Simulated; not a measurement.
# CdO5: from a guess to a relaxed structure, part 2 of 4

The task: take a trial cell of CdO5 to zero force and stress.

DFT PBE, scalar-relativistic, plane waves, PAW. Earlier steps stand in the parts before.

## Step 4: Coarse relaxation

input.yaml

```yaml
crystal:
  lattice:
    - [4.10978106, 0.0, 0.0]
    - [-2.05489053, 3.55917481, 0.0]
    - [0.0, 0.0, 5.713098]
  atoms:
    - { symbol: Cd, position: [0.0, 0.0, 0.5] }
    - { symbol: O, position: [0.33333333, 0.66666667, 0.0], spin: 1.0 }
    - { symbol: O, position: [0.66666667, 0.33333333, 0.0], spin: 1.0 }
    - { symbol: O, position: [0.5, 0.0, 0.5], spin: 1.0 }
    - { symbol: O, position: [0.0, 0.5, 0.5], spin: 1.0 }
    - { symbol: O, position: [0.5, 0.5, 0.5], spin: 1.0 }
basis:
  ecutwfc: 420
kpoints:
  mp_grid: { grid: [6, 6, 4] }
hamiltonian:
  xc: pbe
scf:
  occupations: { method: gaussian, width: 0.1 }
  lower_state_search: "off"
output:
  forces: true
  stress: true
  eigenvalues: true
  populations: true
magnetization:
  spin_polarized: true
relax:
  adjacent_minimum: "off"
  f_tol: 0.04
  max_steps: 70
  cell: { stress_tol: 0.4 }
```

Launch:

```console
> dft run input.yaml --threads 1 --pin off --max-ram 2560MiB --backend cpu --events-out ev --progress --plain --runs-dir out
```

What it wrote:

```text
Warning: RAYON_NUM_THREADS=1 ignored (pool sized by the plan → 1); use --threads N
Engine: dft, x86_64-unknown-linux-gnu
Pseudopotentials: kind: paw
Pseudopotential: Cd, paw, valence charge 20, recommended cutoff 420 eV (normal), Cd.paw
Pseudopotential: O, paw, valence charge 6, recommended cutoff 420 eV (normal), O.paw
Functional definition: PBE
  parameter kappa = 0.804
  parameter beta = 0.06672455060314922
  exchange = pbe_x(kappa = kappa, mu = beta*pi^2/3)
  correlation = pbe_c(beta = beta)
Crystal: 6 atoms, lattice volume = 83.568 Å³
Basis set: ecut = 420 eV, 1639 PW (Γ), exchange–correlation on 60×60×80 points (8 copies of the dense FFT grid, shifted against one another)
Bands: 34, of which v1, the nominal top of the filled ones, is band 25 counted from 1 (24 counted from 0)
Symmetry: 24 space group operations
Space group: P6/mmm (ITA 191), of the structure as read, at distance tolerance 4.4e-5 Å
Magnetic group: BNS 191.233 (UNI 1463), of the structure as read, at distance tolerance 4.4e-5 Å
k-points: 21 of 144
Non-local potential: Cd, projectors of the file, l = 0: 3, l = 1: 2, l = 2: 2, l = 3: 1
Non-local potential: O, projectors of the file, l = 0: 2, l = 1: 2, l = 2: 1
PAW form: soft (Blöchl's): semilocal exchange-correlation on the pseudo side does not see the compensation charge
PAW one-centre angular grid: Cd, 590 points (default); XC on 64 Gauss nodes
PAW one-centre angular grid: O, 110 points (default); XC on 64 Gauss nodes
Starting moments: Σ|m| = 5 μB on 5 of 6 sites
Initial wavefunctions: pseudopotential atomic-orbital guess
Functional: x = pbe(κ = 0.804, μ = 0.2195149727645171), c = pbe(β = 0.06672455060314922)
SCF iter   1: F=—  HF=-11073.995583 eV  |F-HF|=—  |Δ(HF+E_count)|=         —  Δρ=1.27e-1 (↑8.84e-2 ↓1.27e-1)  dr2=6.67e1  dr2_m=1.49e0  M=3.370 μB ∫|m|=3.523 μB  β_m=0.30  ethr=3.10e-3  ⟨swp⟩=6.2  Hψ=5818  notcnv=0  defer=7
preconditioner: auto → Kerker (q_TF=auto, 2.504 Å⁻¹)  [metal: Δε(μ)=0.034 eV  Ē_g=14.157 eV  σ=0.100 eV  W_gap=0.19  n_scr=22 (ndim 8)  ℏωp=26.3 eV  f_vac=0.119  D(μ)=4.68/eV (n_scr^D=40)]
spin=Collinear: Kerker preconditioning applied to the charge; magnetization (m = ρ↑ − ρ↓) channel mixes plain (no charge-response kernel on spin).
SCF iter   2: F=—  HF=-11072.241650 eV  |F-HF|=—  |Δ(HF+E_count)|=    1.75e0  Δρ=1.08e-1 (↑1.08e-1 ↓8.68e-2)  dr2=4.28e1  dr2_m=6.01e-1  M=3.515 μB ∫|m|=3.573 μB  β_m=0.30  ethr=3.10e-3  ⟨swp⟩=2.7  Hψ=2989  notcnv=0  defer=106
SCF iter   3: F=—  HF=-11070.385343 eV  |F-HF|=—  |Δ(HF+E_count)|=    1.86e0  Δρ=5.04e-2 (↑3.45e-2 ↓5.04e-2)  dr2=3.24e0  dr2_m=6.28e-1  M=3.653 μB ∫|m|=3.735 μB  β_m=0.30  ethr=3.10e-3  ⟨swp⟩=2.0  Hψ=2762  notcnv=0  defer=114
SCF iter   4: F=—  HF=-11070.043972 eV  |F-HF|=—  |Δ(HF+E_count)|=   3.41e-1  Δρ=3.97e-2 (↑3.97e-2 ↓2.80e-2)  dr2=7.65e-1  dr2_m=6.24e-1  M=4.062 μB ∫|m|=4.119 μB  β_m=0.30  ethr=3.10e-3  ⟨swp⟩=2.8  Hψ=2769  notcnv=0  defer=116
SCF iter   5: F=—  HF=-11070.116364 eV  |F-HF|=—  |Δ(HF+E_count)|=   7.24e-2  Δρ=3.39e-2 (↑1.75e-2 ↓3.39e-2)  dr2=8.72e-1  dr2_m=4.29e-1  M=4.288 μB ∫|m|=4.344 μB  β_m=0.30  ethr=1.53e-3  ⟨swp⟩=2.1  Hψ=2656  notcnv=0  defer=122
SCF iter   6: F=—  HF=-11070.160125 eV  |F-HF|=—  |Δ(HF+E_count)|=   4.38e-2  Δρ=3.93e-2 (↑3.93e-2 ↓1.62e-2)  dr2=1.18e0  dr2_m=4.98e-1  M=4.482 μB ∫|m|=4.531 μB  β_m=0.30  ethr=1.53e-3  ⟨swp⟩=2.1  Hψ=1996  notcnv=0  defer=121
SCF iter   7: F=—  HF=-11070.204349 eV  |F-HF|=—  |Δ(HF+E_count)|=   4.42e-2  Δρ=2.70e-2 (↑1.69e-2 ↓2.70e-2)  dr2=2.96e-1  dr2_m=3.50e-1  M=4.667 μB ∫|m|=4.715 μB  β_m=0.30  ethr=1.53e-3  ⟨swp⟩=2.0  Hψ=1749  notcnv=0  defer=121
SCF iter   8: F=—  HF=-11070.286422 eV  |F-HF|=—  |Δ(HF+E_count)|=   8.21e-2  Δρ=2.41e-2 (↑1.35e-2 ↓2.41e-2)  dr2=3.40e-1  dr2_m=2.48e-1  M=4.757 μB ∫|m|=4.805 μB  β_m=0.30  ethr=5.93e-4  ⟨swp⟩=2.0  Hψ=1673  notcnv=0  defer=123
SCF iter   9: F=—  HF=-11070.334461 eV  |F-HF|=—  |Δ(HF+E_count)|=   4.80e-2  Δρ=1.89e-2 (↑1.85e-2 ↓1.89e-2)  dr2=8.10e-3  dr2_m=2.66e-1  M=4.834 μB ∫|m|=4.885 μB  β_m=0.30  ethr=5.93e-4  ⟨swp⟩=1.5  Hψ=1444  notcnv=0  defer=123
SCF iter  10: F=—  HF=-11070.387825 eV  |F-HF|=—  |Δ(HF+E_count)|=   5.34e-2  Δρ=1.55e-2 (↑1.44e-2 ↓1.55e-2)  dr2=4.22e-3  dr2_m=1.70e-1  M=4.876 μB ∫|m|=4.926 μB  β_m=0.30  ethr=1.62e-5  ⟨swp⟩=2.0  Hψ=2488  notcnv=0  defer=123
SCF iter  11: F=—  HF=-11070.422789 eV  |F-HF|=—  |Δ(HF+E_count)|=   3.50e-2  Δρ=1.18e-2 (↑1.12e-2 ↓1.18e-2)  dr2=4.26e-3  dr2_m=1.01e-1  M=4.901 μB ∫|m|=4.950 μB  β_m=0.30  ethr=8.43e-6  ⟨swp⟩=2.0  Hψ=2179  notcnv=0  defer=123
SCF iter  12: F=—  HF=-11070.443084 eV  |F-HF|=—  |Δ(HF+E_count)|=   2.03e-2  Δρ=9.19e-3 (↑8.56e-3 ↓9.19e-3)  dr2=5.26e-3  dr2_m=5.94e-2  M=4.907 μB ∫|m|=4.956 μB  β_m=0.30  ethr=8.43e-6  ⟨swp⟩=2.0  Hψ=2049  notcnv=0  defer=123
Mixer restart at iter 12: flushing history
spin-set hold released at iteration 12 (site moments contracting): the magnetisation degrees of freedom join the quasi-Newton model from the next iteration; the mixer history was flushed
SCF iter  13: F=—  HF=-11070.454947 eV  |F-HF|=—  |Δ(HF+E_count)|=   1.19e-2  Δρ=7.42e-3 (↑6.37e-3 ↓7.42e-3)  dr2=9.54e-3  dr2_m=3.59e-2  M=4.928 μB ∫|m|=4.976 μB  β_m=0.65  ethr=8.43e-6  ⟨swp⟩=2.0  Hψ=1879  notcnv=0  defer=123
SCF iter  14: F=—  HF=-11070.468979 eV  |F-HF|=—  |Δ(HF+E_count)|=   1.40e-2  Δρ=1.90e-3 (↑1.90e-3 ↓1.59e-3)  dr2=4.40e-3  dr2_m=6.28e-4  M=4.901 μB ∫|m|=4.952 μB  β_m=0.58  ethr=8.43e-6  ⟨swp⟩=2.0  Hψ=2411  notcnv=0  defer=124
SCF iter  15: F=—  HF=-11070.468381 eV  |F-HF|=—  |Δ(HF+E_count)|=   5.97e-4  Δρ=5.70e-4 (↑4.89e-4 ↓5.70e-4)  dr2=3.43e-3  dr2_m=9.14e-5  M=4.920 μB ∫|m|=4.970 μB  β_m=0.69  ethr=8.43e-6  ⟨swp⟩=2.2  Hψ=2096  notcnv=0  defer=124
SCF iter  16: F=—  HF=-11070.468029 eV  |F-HF|=—  |Δ(HF+E_count)|=   3.52e-4  Δρ=4.33e-4 (↑4.33e-4 ↓2.92e-4)  dr2=4.28e-4  dr2_m=5.47e-5  M=4.891 μB ∫|m|=4.941 μB  β_m=0.84  ethr=6.86e-6  ⟨swp⟩=1.0  Hψ=1328  notcnv=0  defer=124
SCF iter  17: F=—  HF=-11070.468009 eV  |F-HF|=—  |Δ(HF+E_count)|=   1.99e-5  Δρ=2.22e-4 (↑2.22e-4 ↓1.74e-4)  dr2=6.42e-5  dr2_m=1.76e-5  M=4.877 μB ∫|m|=4.927 μB  β_m=0.84  ethr=8.57e-7  ⟨swp⟩=2.2  Hψ=2019  notcnv=0  defer=124
SCF iter  18: F=—  HF=-11070.468008 eV  |F-HF|=—  |Δ(HF+E_count)|=   1.24e-6  Δρ=5.81e-5 (↑5.81e-5 ↓5.19e-5)  dr2=7.14e-6  dr2_m=1.53e-6  M=4.872 μB ∫|m|=4.922 μB  β_m=0.92  ethr=1.28e-7  ⟨swp⟩=2.0  Hψ=2279  notcnv=0  defer=124
SCF iter  19: F=—  HF=-11070.468013 eV  |F-HF|=—  |Δ(HF+E_count)|=   4.81e-6  Δρ=1.64e-5 (↑1.38e-5 ↓1.64e-5)  dr2=1.09e-6  dr2_m=5.76e-8  M=4.870 μB ∫|m|=4.919 μB  β_m=0.96  ethr=1.43e-8  ⟨swp⟩=2.3  Hψ=2182  notcnv=0  defer=124
SCF iter  20: F=—  HF=-11070.468014 eV  |F-HF|=—  |Δ(HF+E_count)|=   1.55e-6  Δρ=7.33e-6 (↑6.62e-6 ↓7.33e-6)  dr2=1.87e-7  dr2_m=7.25e-9  M=4.870 μB ∫|m|=4.919 μB  β_m=0.98  ethr=2.18e-9  ⟨swp⟩=2.0  Hψ=1910  notcnv=0  defer=124
iter 21 did not close the SCF: its close was put off until two iterations running show no level that it waits for move by more than its bar (scf_convergence_deferred on its scf_iter line)
SCF iter  21: F=-11070.468015 eV  HF=-11070.468015 eV  |F-HF|=1.91e-8  |Δ(HF+E_count)|=   2.96e-7  Δρ=4.28e-6 (↑4.28e-6 ↓2.56e-6)  dr2=4.30e-8  dr2_m=5.61e-9  M=4.870 μB ∫|m|=4.919 μB  β_m=0.99  ethr=2.00e-10  ⟨swp⟩=10.5  Hψ=5713  notcnv=0
iter 22 did not close the SCF: its close was put off until two iterations running show no level that it waits for move by more than its bar (scf_convergence_deferred on its scf_iter line)
SCF iter  22: F=-11070.468015 eV  HF=-11070.468015 eV  |F-HF|=1.22e-8  |Δ(HF+E_count)|=   4.15e-8  Δρ=2.43e-6 (↑2.43e-6 ↓2.35e-6)  dr2=1.77e-8  dr2_m=2.37e-9  M=4.870 μB ∫|m|=4.919 μB  β_m=1.00  ethr=8.59e-11  ⟨swp⟩=2.6  Hψ=4438  notcnv=0
SCF iter  23: F=-11070.468015 eV  HF=-11070.468015 eV  |F-HF|=8.55e-11  |Δ(HF+E_count)|=  9.09e-10  Δρ=5.23e-7 (↑2.96e-7 ↓5.23e-7)  dr2=5.05e-10  dr2_m=4.96e-11  M=4.870 μB ∫|m|=4.919 μB  ethr=3.55e-11  ⟨swp⟩=2.1  Hψ=3536  notcnv=0
SCF 1 converged in 23 iterations: F = -11070.468015 eV  dr2 = 5.05e-10
relax step   1: F+E_penalty+E_count = -11070.46801480 eV  Δ(F+E_penalty+E_count) = +0.000e0 eV  max|allowed force component| = 2.930e-16 eV/Å  Δτ_max = 0.0000 Å  P = +13.332 GPa  Ω = 83.568 Å³  (23 SCF iters, dr2 threshold 1.00e-7 eV, accepted)
[... from here on, the SCF cycles and remarks between the steps are left out ...]
relax step   2: F+E_penalty+E_count = -11070.90112094 eV  Δ(F+E_penalty+E_count) = -4.331e-1 eV  max|allowed force component| = 8.536e-17 eV/Å  Δτ_max = 0.0000 Å  P = +4.567 GPa  Ω = 88.966 Å³  energy of the carried Pulay correction = -2.325e-2 eV  (11 SCF iters, dr2 threshold 6.00e-7 eV, accepted)
relax step   3: F+E_penalty+E_count = -11071.02540704 eV  Δ(F+E_penalty+E_count) = -1.243e-1 eV  max|allowed force component| = 1.480e-16 eV/Å  Δτ_max = 0.0000 Å  P = +0.506 GPa  Ω = 88.499 Å³  energy of the carried Pulay correction = -1.747e-2 eV  (9 SCF iters, dr2 threshold 6.00e-7 eV, accepted)
relax step   4: F+E_penalty+E_count = -11071.05775334 eV  Δ(F+E_penalty+E_count) = -3.235e-2 eV  max|allowed force component| = 1.480e-16 eV/Å  Δτ_max = 0.0000 Å  P = +0.238 GPa  Ω = 86.388 Å³  energy of the carried Pulay correction = -5.743e-3 eV  (12 SCF iters, dr2 threshold 6.00e-7 eV, accepted)
relax step   5: F+E_penalty+E_count = -11071.09825076 eV  Δ(F+E_penalty+E_count) = -4.050e-2 eV  max|allowed force component| = 7.401e-17 eV/Å  Δτ_max = 0.0000 Å  P = -0.254 GPa  Ω = 83.119 Å³  energy of the carried Pulay correction = +1.265e-2 eV  (11 SCF iters, dr2 threshold 6.00e-7 eV, accepted)
relax step   6: F+E_penalty+E_count = -11071.11624814 eV  Δ(F+E_penalty+E_count) = -1.800e-2 eV  max|allowed force component| = 1.110e-16 eV/Å  Δτ_max = 0.0000 Å  P = +0.137 GPa  Ω = 80.594 Å³  energy of the carried Pulay correction = +2.675e-2 eV  (11 SCF iters, dr2 threshold 4.37e-7 eV, accepted)
relax step   7: F+E_penalty+E_count = -11071.18057762 eV  Δ(F+E_penalty+E_count) = -6.433e-2 eV  max|allowed force component| = 8.095e-18 eV/Å  Δτ_max = 0.0000 Å  P = +1.180 GPa  Ω = 80.594 Å³  stress off target by 2.04e0 GPa  SCF on the basis re-selected at this cell (its energy is not comparable with the rows above)  (8 SCF iters)
relax step   8: F+E_penalty+E_count = -11071.21342410 eV  Δ(F+E_penalty+E_count) = -3.285e-2 eV  max|allowed force component| = 3.701e-16 eV/Å  Δτ_max = 0.0000 Å  P = +1.473 GPa  Ω = 77.571 Å³  energy of the carried Pulay correction = +1.741e-2 eV  (11 SCF iters, dr2 threshold 6.00e-7 eV, accepted)
relax step   9: F+E_penalty+E_count = -11071.21126936 eV  Δ(F+E_penalty+E_count) = +2.155e-3 eV  max|allowed force component| = 8.018e-17 eV/Å  Δτ_max = 0.0000 Å  P = -0.064 GPa  Ω = 79.568 Å³  energy of the carried Pulay correction = +6.907e-3 eV  (8 SCF iters, dr2 threshold 6.00e-7 eV, accepted)
relax step  10: F+E_penalty+E_count = -11071.20975696 eV  Δ(F+E_penalty+E_count) = +1.512e-3 eV  max|allowed force component| = 8.018e-17 eV/Å  Δτ_max = 0.0000 Å  P = -0.097 GPa  Ω = 79.568 Å³  stress off target by 3.84e-1 GPa  SCF on the basis re-selected at this cell (its energy is not comparable with the rows above)  (7 SCF iters)
basis re-selected at this cell: Δ(F+E_penalty+E_count) = +1.512e-3 eV, ΔP = -0.033 GPa vs the last step (what re-selecting the basis moved, of the pressure what is left beyond the Pulay correction that the steps carried, after the strain that the cell walked since its last selection, with what the two solves' SCF thresholds leave and, on support functions, any second-order correction that the steps lacked; it is no measure of the basis error at this ecutwfc). This SCF's stress stands 3.84e-1 GPa from its target on what of the cell is left free (relax.cell.stress_tol is 4.00e-1 GPa) and its largest allowed force component is 8.02e-17 eV/Å (relax.f_tol is 4.00e-2 eV/Å): within both
SCF converged after 7 iterations
Magnetization: 5.7222 μB (27.8611 up, 22.1389 down)
Absolute magnetization: 5.8229 μB (∫|ρ↑−ρ↓|, with the PAW one-centre terms)
Spin contamination: 0.0275 ħ² per cell (⟨S²⟩ above its minimum at these occupations)
Per-site moments (μB) at R_I (Å): [(0.047220315736535526, 0.9244395612879521), (1.8076639043269052, 1.0674508591182772), (1.8076639043269058, 1.0674508591182772), (0.6518087510526973, 0.9244395612879521), (0.6518087510526969, 0.9244395612879521), (0.6518087510526969, 0.9244395612879521)]
Free energy (F): -11071.209757 eV
Harris-Foulkes:  -11071.209757 eV  (|F-HF|=3.33e-10)
Internal energy: -11071.191372 eV  (E = F + TS)
E sigma→0 (E₀):  -11071.200565 eV
Entropy (-TS):   -0.018385 eV (-3.064 meV/atom)
Fermi energy:    4.463761 eV
--- Per-component energies (eV) ---
  E_band       = -648.107425
  E_kinetic    = 1341.591691
  E_local      = -5612.964618  (includes V_loc(G=0)·N_el)
  E_nonlocal   = 282.323430
  E_hartree    = 2364.118032
  E_xc         = -531.846297
  E_vxc        = -673.594576  (∫ρ·V_xc dr)
  E_paw        = -4868.503773  (= ΣΔE_a)
  E_vpaw       = -713.712158  (= ΣTr[D̂ρ^β])
  E_aug_tail   = 0.011136  (compensation charges beyond the density's cutoff)
  E_ewald      = -4045.920974
  E_smearing   = -0.018385  (= −TS)
  E_closure    = 0.000000  (closes the sum)
  Σ components = -11071.209757   (vs F -11071.209757, Δ=0.00e0)
--- Forces (eV/Å), atoms counted from 1 ---
  atom   1  Cd     0.00000000     0.00000000     0.00000000
  atom   2  O      0.00000000    -0.00000000    -0.00000000
  atom   3  O     -0.00000000     0.00000000     0.00000000
  atom   4  O      0.00000000    -0.00000000     0.00000000
  atom   5  O      0.00000000     0.00000000     0.00000000
  atom   6  O      0.00000000    -0.00000000     0.00000000
  max |Σ_I F_I| component: 1.85e-17 eV/Å
--- Stress (GPa, compression-positive) ---
        0.046101      -0.000000      -0.000000
       -0.000000       0.046101      -0.000000
       -0.000000      -0.000000      -0.383534
  P = ⅓ Tr σ = -0.0971 GPa (-0.971 kbar)
--- Band table (eV; the first three rows and the last of 42) ---
  k-point 0 ↑: bands = ["-96.5761", "-57.7727", "-57.6129", "-57.6129", "-15.1793", "-13.6445", "-13.1096", "-12.3751", "-12.3751", "-2.5051", "-2.5051", "-2.4339", "-2.0104", "-2.0104", "-1.1114", "-0.9742", "-0.6687", "-0.6687", "0.8140", "0.8140", "1.5526", "2.3033", "2.3033", "2.6447", "2.6447", "3.1031", "3.5751", "5.1094", "5.1094", "6.6461", "13.3383", "15.3348", "16.6893", "16.6893"]
[... 3 lines left out ...]
--- Relaxed structure (8 steps of the walk, 8 accepted, 2 SCFs on fresh bases) ---
  F+E_penalty+E_count = -11071.20975696 eV   max|allowed force component| = 8.018e-17 eV/Å   (the final SCF, on the basis selected at the relaxed cell)
  cell:  # Å, volume = 79.5680 Å³
    - [4.482131206244617, 1.7319682302491324e-32, 9.655572015326174e-34]
    - [-2.2410656031223084, 3.8816394877028273, -7.171187571639332e-18]
    - [6.711212629323069e-34, -1.1511010165717883e-17, 4.573394019371784]
  atoms:
    - { symbol: Cd, position: [-1.4444474582904269e-33, -3.851859888774472e-34, 0.4999999999999999] }
    - { symbol: O, position: [0.33333333333333326, 0.6666666666666665, -7.703719777548943e-34] }
    - { symbol: O, position: [0.6666666666666665, 0.33333333333333326, 9.62964972193618e-34] }
    - { symbol: O, position: [0.49999999999999994, -1.1555579666323415e-33, 0.4999999999999999] }
    - { symbol: O, position: [-2.701420008331936e-17, 0.4999999999999999, 0.4999999999999999] }
    - { symbol: O, position: [0.4999999999999999, 0.4999999999999999, 0.4999999999999999] }
--- Löwdin populations: 6 sites ---
  site symbol       q [e]    m [muB]
     0     Cd     18.4124     0.0078
     1      O      6.1198     1.8598
     2      O      6.1198     1.8598
     3      O      6.4077     0.6750
     4      O      6.4077     0.6750
     5      O      6.4077     0.6750
  spilling = 0.002502 (of n_electrons = 50.000000)
```

Run time: 1.8 min. Hardware: 1 thread of Intel Xeon at 2.70GHz, shared host; peak memory 0.44 GiB.

Step by step:

```csv
step,energy from step 1 (eV/cell),largest force component (eV/Å),pressure (GPa),volume (Å³)
1,0.0000,0.0000,13.33,83.57
2,-0.4331,0.0000,4.57,88.97
3,-0.5574,0.0000,0.51,88.50
4,-0.5897,0.0000,0.24,86.39
5,-0.6302,0.0000,-0.25,83.12
6,-0.6482,0.0000,0.14,80.59
7,-0.7126,0.0000,1.18,80.59
8,-0.7454,0.0000,1.47,77.57
9,-0.7433,0.0000,-0.06,79.57
10,-0.7417,0.0000,-0.10,79.57
```

Step 1 is the start. Steps 7, 10 each repeat the geometry before them on a plane-wave basis chosen anew, so the energy can jump there without any move. The walk judges its steps with a correction for the finite basis (Pulay term) that this column leaves out, so accepted steps can climb here and lower ones be refused.

|  | before | after | change |
| --- | --- | --- | --- |
| a (Å) | 4.110 | 4.482 | +9.1 % |
| b (Å) | 4.110 | 4.482 | +9.1 % |
| c (Å) | 5.713 | 4.573 | -19.9 % |
| volume (Å³/atom) | 13.93 | 13.26 | -4.8 % |
| shortest distance (Å) | 2.055 | 2.241 | +9.1 % |
| space group (0.01 Å) | P6/mmm | P6/mmm | same |

Forces and stress were held to the start's 24 operations: a distortion of lower symmetry was not tested.

Site by site:

```
atom  moment in the atom's sphere (μB)  Löwdin electrons
 Cd1                              0.05             18.41
  O2                              1.81              6.12
  O3                              1.81              6.12
  O4                              0.65              6.41
  O5                              0.65              6.41
  O6                              0.65              6.41
```

(Continued in part 3 of 4.)
